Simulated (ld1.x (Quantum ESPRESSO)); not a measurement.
# A TM potential for Ba, from input to tests

Task: generate the file, and judge it by its errors in other configurations, its logarithmic derivatives, its ghosts and its cutoff.

Program: ld1.x (Quantum ESPRESSO) 7.5. Reference atom: PBE, scalar-relativistic, spherical and spin-unpolarised. All values are calculated.

### 1 The design

Typed settings, in words:

```json
{
  "element": "barium (Ba, Z = 56)",
  "type": "norm-conserving Troullier–Martins (Kleinman–Bylander form)",
  "frozen core": "[Xe]",
  "valence charge": "2",
  "reference configuration": "5d0 6s2 6p0",
  "partial waves": "6p (bound, empty): rc 3.70 bohr; 5d (bound, empty): rc 2.95 bohr; 6s (bound): rc 3.35 bohr",
  "local potential": "the s channel",
  "core correction": "not asked for"
}
```

The outer shells as boxes (Hund's rule for the drawing; the calculation is spin-unpolarised):

```
[Xe] core
5d [  ][  ][  ][  ][  ]
6s [↑↓]
6p [  ][  ][  ]
```

### 2 Generation

Contents of Ba.in:

```
 &input
   title='Ba', zed=56., rel=1, dft='PBE', iswitch=3,
   config='[Xe] 5d0 6s2 6p0',
   nld=3, rlderiv=4.00, eminld=-2.0, emaxld=5.0, deld=0.02
 /
 &inputp
   pseudotype=2, tm=.true., lloc=0,
   nlcc=.false.,
   file_pseudopw='Ba.UPF', file_wfcaegen='ae.wfc', file_wfcncgen='nc.wfc', file_beta='beta', file_chi='chi'
 /
3
6P  2  1   0.00   0.00  3.70  3.70  0.0
5D  3  2   0.00   0.00  2.95  2.95  0.0
6S  1  0   2.00   0.00  3.35  3.35  0.0
 &test
   configts(1)='5d0 6s2 6p0'
 /
```

Run with:

```console
ld1.x < Ba.in > Ba.out
```

The output, Ba.out (without the banner and most projector matrices):

```text
     Program LD1 v.7.5
     --------------------------- All-electron run ----------------------------

     Ba
     scalar relativistic calculation

     atomic number is 56.00
     dft =PBE   lsd =0 sic =0 latt =0  beta=0.20 tr2=1.0E-14
     Exchange-correlation= PBE
                           (   1   4   3   4   0   0   0)
     mesh =1251 r(mesh) =  99.44933 a.u. xmin = -7.00 dx = 0.01250
     1 Ry =  13.60569312 eV, c = 137.03599908

     n l     nl                  e(Ry)          e(Ha)          e(eV)
     1 0     1S 1( 2.00)     -2738.5853     -1369.2927    -37260.3516
     2 0     2S 1( 2.00)      -432.8599      -216.4299     -5889.3583
     2 1     2P 1( 6.00)      -388.1370      -194.0685     -5280.8732
     3 0     3S 1( 2.00)       -91.3707       -45.6853     -1243.1616
     3 1     3P 1( 6.00)       -77.0351       -38.5175     -1048.1154
     4 0     4S 1( 2.00)       -17.9264        -8.9632      -243.9009
     4 1     4P 1( 6.00)       -13.3031        -6.6515      -180.9974
     3 2     3D 1(10.00)       -56.2210       -28.1105      -764.9254
     5 0     5S 1( 2.00)        -2.4750        -1.2375       -33.6742
     5 1     5P 1( 6.00)        -1.3771        -0.6885       -18.7362
     4 2     4D 1(10.00)        -6.5915        -3.2957       -89.6816
     5 2     5D 1( 0.00)        -0.1483        -0.0742        -2.0184
     6 0     6S 1( 2.00)        -0.2374        -0.1187        -3.2298
     6 1     6P 1( 0.00)        -0.0914        -0.0457        -1.2431

     final scf error:  4.6E-15 reached in  24 iterations

     Etot =  -16271.136493 Ry,   -8135.568246 Ha, -221380.089882 eV

     Ekin =   17177.543448 Ry,    8588.771724 Ha,  233712.384758 eV
     Encl =  -39371.507813 Ry,  -19685.753907 Ha, -535676.653095 eV
     Eh   =    6317.763271 Ry,    3158.881635 Ha,   85957.548284 eV
     Exc  =    -394.935398 Ry,    -197.467699 Ha,   -5373.369828 eV

     normalization and overlap integrals

     s(1S/1S) =  1.000000  <r> =   0.0256  <r2> =    0.0009  r(max) =   0.0164
     s(2S/2S) =  1.000000  <r> =   0.1097  <r2> =    0.0142  r(max) =   0.0930
     s(2P/2P) =  1.000000  <r> =   0.0962  <r2> =    0.0113  r(max) =   0.0742
     s(3S/3S) =  1.000000  <r> =   0.2919  <r2> =    0.0974  r(max) =   0.2657
     s(3P/3P) =  1.000000  <r> =   0.2899  <r2> =    0.0975  r(max) =   0.2591
     s(4S/4S) =  1.000000  <r> =   0.6739  <r2> =    0.5124  r(max) =   0.6217
     s(4P/4P) =  1.000000  <r> =   0.7155  <r2> =    0.5822  r(max) =   0.6535
     s(3D/3D) =  1.000000  <r> =   0.2666  <r2> =    0.0839  r(max) =   0.2148
     s(5S/5S) =  1.000000  <r> =   1.6386  <r2> =    3.0189  r(max) =   1.4728
     s(5P/5P) =  1.000000  <r> =   1.9202  <r2> =    4.1873  r(max) =   1.6689
     s(4D/4D) =  1.000000  <r> =   0.8004  <r2> =    0.7442  r(max) =   0.6957
     s(5D/5D) =  1.000000  <r> =   3.5600  <r2> =   15.5520  r(max) =   2.4897
     s(6S/6S) =  1.000000  <r> =   4.7902  <r2> =   25.9466  r(max) =   4.1564
     s(6P/6P) =  1.000000  <r> =   6.4470  <r2> =   47.4223  r(max) =   5.4040

     ------------------------ End of All-electron run ------------------------

     --------------------- Generating NC pseudopotential ---------------------

      Generating local pot.: lloc=0, matching radius rcloc =   3.3500

      Wfc   6P  rcut= 3.668  Using Troullier-Martins method

      Wfc   5D  rcut= 2.929  Using Troullier-Martins method

     ------------------- End of pseudopotential generation -------------------

     [... the all-electron block is printed once more ...]


     Computing logarithmic derivative in   3.97855
     Computing logarithmic derivative in   3.97855
     Computing the partial wave expansion
       no projector for channel:   0
     R is outside the sphere for l=    1 j= 0.00
     R is outside the sphere for l=    2 j= 0.00

     ---------------------- Testing the pseudopotential ----------------------

     Ba
     scalar relativistic calculation

     atomic number is 56.00   valence charge is  2.00
     dft =PBE   lsd =0 sic =0 latt =0  beta=0.20 tr2=1.0E-14
     mesh =1251 r(mesh) =  99.44933 xmin = -7.00 dx = 0.01250

     n l     nl             e AE (Ry)        e PS (Ry)    De AE-PS (Ry)
     3 2     5D   1( 0.00)       -0.14835       -0.14835       -0.00000
     1 0     6S   1( 2.00)       -0.23738       -0.23738       -0.00000
     2 1     6P   1( 0.00)       -0.09137       -0.09137       -0.00000

     eps = 1.7E-15  iter = 13

     Etot =  -16271.136493 Ry,   -8135.568246 Ha, -221380.089882 eV
     Etotps =    -1.096990 Ry,      -0.548495 Ha,     -14.925310 eV

     Ekin =       0.241908 Ry,       0.120954 Ha,       3.291326 eV
     Encl =      -1.646182 Ry,      -0.823091 Ha,     -22.397447 eV
     Ehrt =       0.751307 Ry,       0.375653 Ha,      10.222046 eV
     Ecxc =      -0.444023 Ry,      -0.222011 Ha,      -6.041236 eV

     ---------------------- End of pseudopotential test ----------------------
```

Wall time 1.6 s (1 thread of Neoverse-V1, shared host). (Generation and the later configuration tests together.)

Partial waves on a coarse radial grid (AE all-electron, PS pseudo):

| r (bohr) | 6p AE | 6p PS |
| --- | --- | --- |
| 0.185 | -0.0668 | 0.0057 |
| 0.370 | 0.0312 | 0.0215 |
| 0.555 | 0.1075 | 0.0442 |
| 0.740 | 0.0528 | 0.0693 |
| 0.925 | -0.0447 | 0.0922 |
| 1.110 | -0.1261 | 0.1091 |
| 1.295 | -0.1728 | 0.1188 |
| 1.480 | -0.1857 | 0.1219 |
| 1.665 | -0.1716 | 0.1208 |
| 1.850 | -0.1383 | 0.1181 |
| 2.035 | -0.0930 | 0.1165 |
| 2.220 | -0.0414 | 0.1179 |
| 2.405 | 0.0125 | 0.1241 |
| 2.590 | 0.0660 | 0.1363 |
| 2.775 | 0.1173 | 0.1555 |
| 2.960 | 0.1653 | 0.1819 |
| 3.145 | 0.2096 | 0.2146 |
| 3.330 | 0.2498 | 0.2506 |
| 3.515 | 0.2859 | 0.2860 |
| 3.700 | 0.3181 | 0.3181 |
| 3.885 | 0.3463 | 0.3463 |
| 4.070 | 0.3707 | 0.3707 |
| 4.255 | 0.3912 | 0.3912 |
| 4.440 | 0.4081 | 0.4081 |
| 4.625 | 0.4214 | 0.4214 |
| 4.810 | 0.4315 | 0.4315 |

### 3 Configuration tests

Contents of Ba.test.in:

```
 &input
   title='Ba', zed=56., rel=1, dft='PBE', iswitch=2,
   config='[Xe] 5d0 6s2 6p0'
 /
 &test
   file_pseudo='Ba.UPF', nconf=8,
   configts(1)='5d0 6s2 6p0',
   configts(2)='5d0 6s1 6p0',
   configts(3)='5d0 6s1.5 6p0',
   configts(4)='5d0 6s1 6p1',
   configts(5)='5d0 6s0 6p1',
   configts(6)='5d1 6s0 6p0',
   configts(7)='5d0 6s0 6p2',
   configts(8)='5d0.5 6s1.5 6p0'
 /
```

Run with:

```console
ld1.x < Ba.test.in > Ba.test.out
```

Ba.test.out, the pseudopotential blocks:

```text
     ---------------------- Testing the pseudopotential ----------------------

     Ba
     scalar relativistic calculation

     atomic number is 56.00   valence charge is  2.00
     dft =PBE   lsd =0 sic =0 latt =0  beta=0.20 tr2=1.0E-14
     mesh =1251 r(mesh) =  99.44933 xmin = -7.00 dx = 0.01250

     n l     nl             e AE (Ry)        e PS (Ry)    De AE-PS (Ry)
     3 2     5D   1( 0.00)       -0.14835       -0.14835       -0.00000
     1 0     6S   1( 2.00)       -0.23738       -0.23738       -0.00000
     2 1     6P   1( 0.00)       -0.09137       -0.09137       -0.00000

     eps = 1.6E-15  iter = 13

     Etot =  -16271.136493 Ry,   -8135.568246 Ha, -221380.089881 eV
     Etotps =    -1.096990 Ry,      -0.548495 Ha,     -14.925310 eV

     Ekin =       0.241908 Ry,       0.120954 Ha,       3.291326 eV
     Encl =      -1.646182 Ry,      -0.823091 Ha,     -22.397447 eV
     Ehrt =       0.751307 Ry,       0.375653 Ha,      10.222046 eV
     Ecxc =      -0.444023 Ry,      -0.222011 Ha,      -6.041236 eV

     ---------------------- End of pseudopotential test ----------------------

     ---------------------- Testing the pseudopotential ----------------------

     Ba
     [...]
     n l     nl             e AE (Ry)        e PS (Ry)    De AE-PS (Ry)
     3 2     5D   1( 0.00)       -0.51980       -0.50862       -0.01118  !
     1 0     6S   1( 1.00)       -0.55743       -0.55451       -0.00292
     2 1     6P   1( 0.00)       -0.36654       -0.36758        0.00104

     eps = 3.2E-15  iter = 14

     Etot =  -16270.742401 Ry,   -8135.371201 Ha, -221374.727994 eV
     Etotps =    -0.703369 Ry,      -0.351684 Ha,      -9.569822 eV
     dEtot_ae =       0.394091 Ry
     dEtot_ps =       0.393621 Ry,   Delta E=       0.000470 Ry

     [...]
     ---------------------- End of pseudopotential test ----------------------

     ---------------------- Testing the pseudopotential ----------------------

     Ba
     [...]
     n l     nl             e AE (Ry)        e PS (Ry)    De AE-PS (Ry)
     3 2     5D   1( 0.00)       -0.32586       -0.32317       -0.00269
     1 0     6S   1( 1.50)       -0.39253       -0.39243       -0.00011
     2 1     6P   1( 0.00)       -0.22389       -0.22482        0.00094

     eps = 8.8E-15  iter = 13

     Etot =  -16270.979487 Ry,   -8135.489744 Ha, -221377.953717 eV
     Etotps =    -0.939957 Ry,      -0.469978 Ha,     -12.788765 eV
     dEtot_ae =       0.157005 Ry
     dEtot_ps =       0.157033 Ry,   Delta E=      -0.000028 Ry

     [...]
     ---------------------- End of pseudopotential test ----------------------

     ---------------------- Testing the pseudopotential ----------------------

     Ba
     [...]
     n l     nl             e AE (Ry)        e PS (Ry)    De AE-PS (Ry)
     3 2     5D   1( 0.00)       -0.20816       -0.19993       -0.00824  !
     1 0     6S   1( 1.00)       -0.27994       -0.27693       -0.00301
     2 1     6P   1( 1.00)       -0.12773       -0.12794        0.00021

     eps = 1.0E-15  iter = 21

     Etot =  -16270.987348 Ry,   -8135.493674 Ha, -221378.060664 eV
     Etotps =    -0.949208 Ry,      -0.474604 Ha,     -12.914629 eV
     dEtot_ae =       0.149145 Ry
     dEtot_ps =       0.147782 Ry,   Delta E=       0.001362 Ry

     [...]
     ---------------------- End of pseudopotential test ----------------------

     ---------------------- Testing the pseudopotential ----------------------

     Ba
     [...]
     n l     nl             e AE (Ry)        e PS (Ry)    De AE-PS (Ry)
     3 2     5D   1( 0.00)       -0.57754       -0.52016       -0.05738  !
     1 0     6S   1( 0.00)       -0.60009       -0.57604       -0.02405  !
     2 1     6P   1( 1.00)       -0.40920       -0.40479       -0.00440

     eps = 4.3E-15  iter = 19

     Etot =  -16270.551345 Ry,   -8135.275673 Ha, -221372.128542 eV
     Etotps =    -0.522759 Ry,      -0.261380 Ha,      -7.112501 eV
     dEtot_ae =       0.585148 Ry
     dEtot_ps =       0.574231 Ry,   Delta E=       0.010917 Ry

     [...]
     ---------------------- End of pseudopotential test ----------------------

     ---------------------- Testing the pseudopotential ----------------------

     Ba
     [...]
     n l     nl             e AE (Ry)        e PS (Ry)    De AE-PS (Ry)
     3 2     5D   1( 1.00)       -0.43498       -0.46172        0.02674  !
     1 0     6S   1( 0.00)       -0.49762       -0.47107       -0.02654  !
     2 1     6P   1( 0.00)       -0.32008       -0.29867       -0.02141  !

     eps = 5.5E-15  iter =  9

     Etot =  -16270.692287 Ry,   -8135.346143 Ha, -221374.046153 eV
     Etotps =    -0.683746 Ry,      -0.341873 Ha,      -9.302836 eV
     dEtot_ae =       0.444206 Ry
     dEtot_ps =       0.413244 Ry,   Delta E=       0.030962 Ry

     [...]
     ---------------------- End of pseudopotential test ----------------------

     ---------------------- Testing the pseudopotential ----------------------

     Ba
     [...]
     n l     nl             e AE (Ry)        e PS (Ry)    De AE-PS (Ry)
     3 2     5D   1( 0.00)       -0.26249       -0.22190       -0.04059  !
     1 0     6S   1( 0.00)       -0.31598       -0.30183       -0.01415  !
     2 1     6P   1( 2.00)       -0.15757       -0.15631       -0.00125

     eps = 7.2E-15  iter = 20

     Etot =  -16270.832147 Ry,   -8135.416073 Ha, -221375.949044 eV
     Etotps =    -0.800976 Ry,      -0.400488 Ha,     -10.897834 eV
     dEtot_ae =       0.304346 Ry
     dEtot_ps =       0.296014 Ry,   Delta E=       0.008332 Ry

     [...]
     ---------------------- End of pseudopotential test ----------------------

     ---------------------- Testing the pseudopotential ----------------------

     Ba
     [...]
     n l     nl             e AE (Ry)        e PS (Ry)    De AE-PS (Ry)
     3 2     5D   1( 0.50)       -0.12135       -0.14103        0.01968  !
     1 0     6S   1( 1.50)       -0.21974       -0.21812       -0.00161
     2 1     6P   1( 0.00)       -0.08168       -0.07985       -0.00182

     eps = 4.1E-15  iter = 16

     Etot =  -16271.089625 Ry,   -8135.544812 Ha, -221379.452209 eV
     Etotps =    -1.057296 Ry,      -0.528648 Ha,     -14.385247 eV
     dEtot_ae =       0.046868 Ry
     dEtot_ps =       0.039694 Ry,   Delta E=       0.007174 Ry

     [...]
     ---------------------- End of pseudopotential test ----------------------
```

The tests as a table, with energies relative to 5d0 6s2 6p0.

```csv
valence configuration,charge,ΔE all-electron (eV),error AE − PS (meV)
5d0 6s1 6p0,+1,5.362,+6.4
5d0 6s1.5 6p0,+0.5,2.136,-0.4
5d0 6s1 6p1,0,2.029,+19
5d0 6s0 6p1,+1,7.961,+149
5d1 6s0 6p0,+1,6.044,+421
5d0 6s0 6p2,0,4.141,+113
5d0.5 6s1.5 6p0,0,0.638,+98
```

### 4 Does it scatter like the atom?

Taken from the files of the generation run. The phase is arctan(r·u′/u) with u = r·R, unwrapped, with energies in Ry. A pole is an energy at which the radial function vanishes at the test radius. The pseudo phase is shifted by a multiple of π to meet the all-electron one at the reference energy. Levels narrower than the energy grid can be missing from the poles. The last column is the largest difference on the grid between −1 and +1 Ry.

| channel | radius (bohr) | reference (Ry) | poles AE | poles PS | window around the reference with phases within 0.05 rad (Ry) | largest difference near zero (rad) |
| --- | --- | --- | --- | --- | --- | --- |
| s | 3.98 | -0.24 | 0.97 | 0.65, 2.12 | below 0.4 | 0.150 |
| p | 3.98 | -0.09 | -1.33, 1.71 | 1.30 | -1.0 to 0.2 | 0.177 |
| d | 3.98 | -0.15 | 0.20, 3.11 | 0.22, 4.13 | below 0.8 | 0.074 |

Phases (rad) along the scan:

| E (Ry) | p AE | p PS | d AE | d PS |
| --- | --- | --- | --- | --- |
| -2.00 | 1.358 | -1.753 | 1.386 | 1.387 |
| -1.52 | 1.187 | -1.780 | 1.354 | 1.355 |
| -1.04 | -1.776 | -1.823 | 1.296 | 1.298 |
| -0.56 | -1.893 | -1.908 | 1.119 | 1.124 |
| -0.08 | -2.171 | -2.171 | -1.114 | -1.112 |
| 0.40 | -3.659 | -3.836 | -1.679 | -1.661 |
| 0.88 | -4.475 | -4.571 | -1.901 | -1.828 |
| 1.36 | -4.648 | -4.727 | -2.792 | -2.150 |
| 1.84 | -4.732 | -4.818 | -4.335 | -3.604 |
| 2.32 | -4.800 | -4.915 | -4.581 | -4.385 |
| 2.80 | -4.889 | -5.096 | -4.673 | -4.561 |
| 3.28 | -5.106 | -5.779 | -4.731 | -4.638 |
| 3.76 | -6.592 | -7.222 | -4.784 | -4.684 |
| 4.24 | -7.562 | -7.579 | -4.855 | -4.720 |
| 4.72 | -7.720 | -7.696 | -5.014 | -4.752 |

### 5 Plane-wave convergence, by spherical Bessel functions

A separate test, outside the generator: the pseudo-atom's Hamiltonian at the reference potential is diagonalised in spherical Bessel functions j_l(qr) that vanish at 20 bohr, with q² up to the cutoff.

All-electron valence levels (Ry): 6p -0.0914, 5d -0.1484, 6s -0.2374. The lowest levels of each channel (Ry) by cutoff; the last column sums, over occupied levels, occupation times the distance from the level at 400 Ry. A positive value at high cutoff is not a bound level.

| cutoff (Ry) | p #1 | p #2 | d #1 | s #1 | f #1 | Σ f·Δε (mRy) |
| --- | --- | --- | --- | --- | --- | --- |
| 6 | -14.2945 | -0.0853 | -0.1147 | -0.2359 | 0.0825 | 2.9 |
| 8 | -16.1195 | -0.0899 | -0.1425 | -0.2366 | 0.0825 | 1.5 |
| 10 | -16.4206 | -0.0909 | -0.1472 | -0.2368 | 0.0825 | 1.2 |
| 12 | -16.4514 | -0.0911 | -0.1482 | -0.2371 | 0.0825 | 0.5 |
| 15 | -16.5977 | -0.0911 | -0.1483 | -0.2373 | 0.0825 | 0.2 |
| 18 | -16.8201 | -0.0912 | -0.1483 | -0.2373 | 0.0825 | 0.2 |
| 400 | -17.0700 | -0.0913 | -0.1484 | -0.2374 | 0.0825 | 0.0 |

The sum stays within 10 mRy from 6 Ry or less and within 1 mRy from 12 Ry. The sum leaves out empty levels, which can need more. Ghost test: ghost state, bound below the all-electron valence or empty levels of the same l: p at -232.2 eV.

### 6 Summary of results

| quantity | value |
| --- | --- |
| cutoffs for 10 and 1 mRy, occupied levels | 6 Ry or less and 12 Ry |
| bound ghosts | p at -232.25 eV |
| largest test error (AE − PS) | +421 meV, for 5d1 6s0 6p0 |
| largest phase difference near zero energy, channels read | 0.177 rad |

**Reading.** It has a bound ghost (p), a state that the atom doesn't have, and that rules the file out. By total energies transferability is poor: the largest error is 421 meV on 6.0 eV, for 5d1 6s0 6p0. The potential is soft on the atom at that tolerance: the looser tolerance needs 6 Ry or less. That counts occupied waves only; other projectors can need more. All of this concerns the isolated atom, not yet a solid.
